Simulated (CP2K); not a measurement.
# B3LYP-D3(0)/DZVP-MOLOPT-SR-GTH (core potential, admm exchange BECKE88X, admm type typed, ngrids 4) run of SnCl2 (SMILES [Cl][Sn][Cl])

What is the energy change on altering one bond length of SnCl2 at B3LYP-D3(0)/DZVP-MOLOPT-SR-GTH (core potential, admm exchange BECKE88X, admm type typed, ngrids 4)? 

The calculation is run with CP2K 2026.2.

2 further runs of the same task are left out: 2 set aside as unsound or not needed.

### 1 The molecule

The species is SnCl2 (3 atoms), meant as a singlet with charge 0. As SMILES, `[Cl][Sn][Cl]`. The shape is that of a PBE0-D4/def2-TZVP optimisation.

Bond lengths: Cl1–Sn2 2.363 Å, Sn2–Cl3 2.362 Å. Angles: Cl1–Sn2–Cl3 98.4°.

### 2 A single-point energy at B3LYP-D3(0)/DZVP-MOLOPT-SR-GTH (core potential, admm exchange BECKE88X, admm type typed, ngrids 4)

Input file molecule.pdb:

```
HETATM    1 Cl   MOL A   1       1.154   1.221   0.756  1.00  0.00          CL
HETATM    2 Sn   MOL A   1      -0.797   0.519  -0.377  1.00  0.00          SN
HETATM    3 Cl   MOL A   1      -0.368  -1.804  -0.393  1.00  0.00          CL
END
```

Input file molecule.inp:

```
&FORCE_EVAL
  METHOD Quickstep
  &DFT
    BASIS_SET_FILE_NAME BASIS_MOLOPT
    BASIS_SET_FILE_NAME BASIS_ADMM_UZH
    POTENTIAL_FILE_NAME POTENTIAL_UZH
    ! Quickstep
    &QS
      METHOD GAPW
      EPS_DEFAULT 1.0E-10
    &END
    ! plane-wave cutoff in Ry
    &MGRID
      CUTOFF 280
      REL_CUTOFF 50
      NGRIDS 4
    &END
    ! cluster boundary conditions
    &POISSON
      PERIODIC NONE
      POISSON_SOLVER WAVELET
    &END
    &SCF
      SCF_GUESS ATOMIC
      EPS_SCF 1.0E-06
      MAX_SCF 150
      ADDED_MOS 3
      &DIAGONALIZATION
        ALGORITHM STANDARD
      &END
      &MIXING
        METHOD DIRECT_P_MIXING
        ALPHA 0.4
      &END
    &END
    ! functional
    &XC
      &XC_FUNCTIONAL
        &HYB_GGA_XC_B3LYP
        &END
      &END
      ! exact exchange
      &HF
        FRACTION 0.2
        &SCREENING
          EPS_SCHWARZ 1.0E-09
        &END
        &MEMORY
          MAX_MEMORY 1050
        &END
      &END
      &VDW_POTENTIAL
        POTENTIAL_TYPE PAIR_POTENTIAL
        &PAIR_POTENTIAL
          TYPE DFTD3
          PARAMETER_FILE_NAME dftd3.dat
          REFERENCE_FUNCTIONAL B3LYP
          R_CUTOFF 15
        &END
      &END
    &END
    &AUXILIARY_DENSITY_MATRIX_METHOD
      METHOD BASIS_PROJECTION
      ADMM_PURIFICATION_METHOD NONE
      EXCH_CORRECTION_FUNC BECKE88X
    &END
    ! extra output
    &PRINT
      &MOMENTS
        PERIODIC F
        REFERENCE COM
        MAX_MOMENT 1
      &END
      &MO ON
        ENERGIES T
        OCCUPATION_NUMBERS T
        NDIGITS 6
        &EACH
          QS_SCF 0
        &END
        ADD_LAST NUMERIC
      &END
      &HIRSHFELD OFF
      &END
    &END
  &END
  ! atoms, cell and kinds
  &SUBSYS
    ! box in angstrom
    &CELL
      ABC 10 10 10
      PERIODIC NONE
    &END
    &TOPOLOGY
      COORD_FILE_NAME molecule.pdb
      COORD_FILE_FORMAT PDB
      CONN_FILE_FORMAT OFF
      &CENTER_COORDINATES
      &END
    &END
    &KIND Cl
      BASIS_SET ORB DZVP-MOLOPT-SR-GTH-q7
      BASIS_SET AUX_FIT admm-tzp-q7
      POTENTIAL GTH-PBE0-q7
    &END
    &KIND Sn
      BASIS_SET ORB DZVP-MOLOPT-SR-GTH-q4
      BASIS_SET AUX_FIT admm-tzp-q4
      POTENTIAL GTH-PBE0-q4
    &END
  &END
&END
&GLOBAL
  PROJECT_NAME molecule
  RUN_TYPE ENERGY
  PRINT_LEVEL MEDIUM
&END
```

On the command line:

```
$ OMP_NUM_THREADS=1 cp2k.psmp -i molecule.inp > molecule.out 2>&1
```

Output:

```text
CP2K| version string:                                       CP2K version 2026.2
[...]
 GLOBAL| Method name                                                        CP2K
[...]
 GLOBAL| Run type                                                         ENERGY
[...]
 DFT| Spin restricted Kohn-Sham (RKS) calculation                            RKS
 DFT| Multiplicity                                                             1
[...]
 DFT| Charge                                                                   0
[...]
 FUNCTIONAL| HYB_GGA_XC_B3LYP:
[...]
 QS| Method:                                                                GAPW
[...]
 QS| Density cutoff [a.u.]:                                                140.0
[...]
 QS| Relative density cutoff [a.u.]:                                        25.0
[...]
                             - Atoms:                                          3
[...]
                             - Spherical basis functions:                     39
[...]
 Number of electrons:                                                         18
[...]
     1 P_Mix/Diag. 0.40E+00    2.9     1.02674118       -32.4106409554 -3.24E+01
[...]
    14 DIIS/Diag.  0.92E-06    2.2     0.00000087       -33.5439622622 -4.13E-11
  *** SCF run converged in    14 steps ***
[...]
  Overlap energy of the core charge distribution:               0.00000001233580
  Self energy of the core charge distribution:                -74.43094026962331
  Core Hamiltonian energy:                                     17.05191762443470
  Hartree energy:                                              30.67203657811137
  Exchange-correlation energy:                                 -5.60008796584693
  Hartree-Fock Exchange energy:                                -1.23838656803929
  Dispersion energy:                                           -0.00110442008131
[...]
                     Mulliken Population Analysis
 #  Atom  Element  Kind  Atomic population                           Net charge
       1     CL       1          7.335253                             -0.335253
       2     SN       2          3.329662                              0.670338
       3     CL       1          7.335085                             -0.335085
 # Total charge                             18.000000                 -0.000000
[...]
  Dipole moment [Debye]
    X= -0.2454061E+01 Y=  0.1669024E+01 Z= -0.1151947E+01  Total=      3.1835576
 ENERGY| Total FORCE_EVAL ( QS ) energy [hartree]            -33.543962262212069
[...]
```

It took 33 s on 1 thread of Intel Xeon 6975P-C (Granite Rapids), shared host; peak memory 0.78 GiB.

### 3 The distorted shape at the same level

Input file molecule.pdb:

```
HETATM    1 Cl   MOL A   1       0.959   1.151   0.643  1.00  0.00          CL
HETATM    2 Sn   MOL A   1      -0.797   0.519  -0.377  1.00  0.00          SN
HETATM    3 Cl   MOL A   1      -0.368  -1.804  -0.393  1.00  0.00          CL
END
```

Input file mol.inp:

```
&FORCE_EVAL
   METHOD Quickstep
   &DFT
      BASIS_SET_FILE_NAME BASIS_MOLOPT
      BASIS_SET_FILE_NAME BASIS_ADMM_UZH
      POTENTIAL_FILE_NAME POTENTIAL_UZH
      &QS
         METHOD GAPW
         EPS_DEFAULT 1.0E-10
      &END QS
      &MGRID
         CUTOFF 280
         REL_CUTOFF 50
         NGRIDS 4
      &END MGRID
      &POISSON
         PERIODIC NONE
         POISSON_SOLVER WAVELET
      &END POISSON
      &SCF
         SCF_GUESS ATOMIC
         EPS_SCF 1.0E-06
         MAX_SCF 150
         ADDED_MOS 3
         &DIAGONALIZATION
            ALGORITHM STANDARD
         &END DIAGONALIZATION
         &MIXING
            METHOD DIRECT_P_MIXING
            ALPHA 0.4
         &END MIXING
      &END SCF
      &XC
         &XC_FUNCTIONAL
            &HYB_GGA_XC_B3LYP
            &END HYB_GGA_XC_B3LYP
         &END XC_FUNCTIONAL
         &HF
            FRACTION 0.2
            &SCREENING
               EPS_SCHWARZ 1.0E-09
            &END SCREENING
            &MEMORY
               MAX_MEMORY 1050
            &END MEMORY
         &END HF
         &VDW_POTENTIAL
            POTENTIAL_TYPE PAIR_POTENTIAL
            &PAIR_POTENTIAL
               TYPE DFTD3
               PARAMETER_FILE_NAME dftd3.dat
               REFERENCE_FUNCTIONAL B3LYP
               R_CUTOFF 15
            &END PAIR_POTENTIAL
         &END VDW_POTENTIAL
      &END XC
      &AUXILIARY_DENSITY_MATRIX_METHOD
         METHOD BASIS_PROJECTION
         ADMM_PURIFICATION_METHOD NONE
         EXCH_CORRECTION_FUNC BECKE88X
      &END AUXILIARY_DENSITY_MATRIX_METHOD
      &PRINT
         &MOMENTS
            PERIODIC F
            REFERENCE COM
            MAX_MOMENT 1
         &END MOMENTS
         &MO ON
            ENERGIES T
            OCCUPATION_NUMBERS T
            NDIGITS 6
            &EACH
               QS_SCF 0
            &END EACH
            ADD_LAST NUMERIC
         &END MO
         &HIRSHFELD OFF
         &END HIRSHFELD
      &END PRINT
   &END DFT
   &SUBSYS
      &CELL
         ABC 10 10 10
         PERIODIC NONE
      &END CELL
      &TOPOLOGY
         COORD_FILE_NAME molecule.pdb
         COORD_FILE_FORMAT PDB
         CONN_FILE_FORMAT OFF
         &CENTER_COORDINATES
         &END CENTER_COORDINATES
      &END TOPOLOGY
      &KIND Cl
         BASIS_SET ORB DZVP-MOLOPT-SR-GTH-q7
         BASIS_SET AUX_FIT admm-tzp-q7
         POTENTIAL GTH-PBE0-q7
      &END KIND
      &KIND Sn
         BASIS_SET ORB DZVP-MOLOPT-SR-GTH-q4
         BASIS_SET AUX_FIT admm-tzp-q4
         POTENTIAL GTH-PBE0-q4
      &END KIND
   &END SUBSYS
&END FORCE_EVAL

&GLOBAL
   PROJECT_NAME mol
   RUN_TYPE ENERGY
   PRINT_LEVEL MEDIUM
&END GLOBAL
```

On the command line:

```
$ OMP_NUM_THREADS=1 cp2k.psmp -i mol.inp > mol.out 2>&1
```

Output:

```text
CP2K| version string:                                       CP2K version 2026.2
[...]
 GLOBAL| Method name                                                        CP2K
[...]
 GLOBAL| Run type                                                         ENERGY
[...]
 DFT| Spin restricted Kohn-Sham (RKS) calculation                            RKS
 DFT| Multiplicity                                                             1
[...]
 DFT| Charge                                                                   0
[...]
 FUNCTIONAL| HYB_GGA_XC_B3LYP:
[...]
 QS| Method:                                                                GAPW
[...]
 QS| Density cutoff [a.u.]:                                                140.0
[...]
 QS| Relative density cutoff [a.u.]:                                        25.0
[...]
                             - Atoms:                                          3
[...]
                             - Spherical basis functions:                     39
[...]
 Number of electrons:                                                         18
[...]
     1 P_Mix/Diag. 0.40E+00    3.0     1.00782783       -32.4643707006 -3.25E+01
[...]
    15 DIIS/Diag.  0.13E-06    2.1     0.00000026       -33.5243627076 -1.13E-12
  *** SCF run converged in    15 steps ***
[...]
  Overlap energy of the core charge distribution:               0.00000026755808
  Self energy of the core charge distribution:                -74.43094026962331
  Core Hamiltonian energy:                                     17.22899751108034
  Hartree energy:                                              30.56173857507500
  Exchange-correlation energy:                                 -5.63741728589803
  Hartree-Fock Exchange energy:                                -1.24830168272709
  Dispersion energy:                                           -0.00105987425225
[...]
                     Mulliken Population Analysis
 #  Atom  Element  Kind  Atomic population                           Net charge
       1     CL       1          7.260916                             -0.260916
       2     SN       2          3.386119                              0.613881
       3     CL       1          7.352965                             -0.352965
 # Total charge                             18.000000                  0.000000
[...]
  Dipole moment [Debye]
    X= -0.1273880E+01 Y=  0.2265815E+01 Z= -0.4483556E+00  Total=      2.6377478
 ENERGY| Total FORCE_EVAL ( QS ) energy [hartree]            -33.524362707645878
[...]
```

Run time: 35 s. Hardware: 1 thread of Intel Xeon 6975P-C (Granite Rapids), shared host; peak memory 0.78 GiB.

### 4 What came out

At B3LYP-D3(0)/DZVP-MOLOPT-SR-GTH (core potential, admm exchange BECKE88X, admm type typed, ngrids 4):

```
                                                           quantity         value
                                          first shape: total energy  -33.54396 Eh
                                         first shape: dipole moment        3.18 D
                                           first shape: HOMO energy      -7.81 eV
                                           first shape: LUMO energy      -3.28 eV
                                         first shape: HOMO–LUMO gap       4.52 eV
                                     first shape: dispersion energy  -2.90 kJ/mol
                                      distorted shape: total energy  -33.52436 Eh
                                     distorted shape: dipole moment        2.64 D
                                       distorted shape: HOMO energy      -7.49 eV
                                       distorted shape: LUMO energy      -2.94 eV
                                     distorted shape: HOMO–LUMO gap       4.55 eV
                                 distorted shape: dispersion energy  -2.78 kJ/mol
energy change with the Cl1–Sn2 bond shortened from 2.363 to 2.127 Å      0.533 eV
```

In words: With the Cl1–Sn2 bond shortened from 2.363 to 2.127 Å the energy rises by 0.53 eV (51.5 kJ/mol). The first shape isn't relaxed at this level, so the change isn't measured from a minimum.
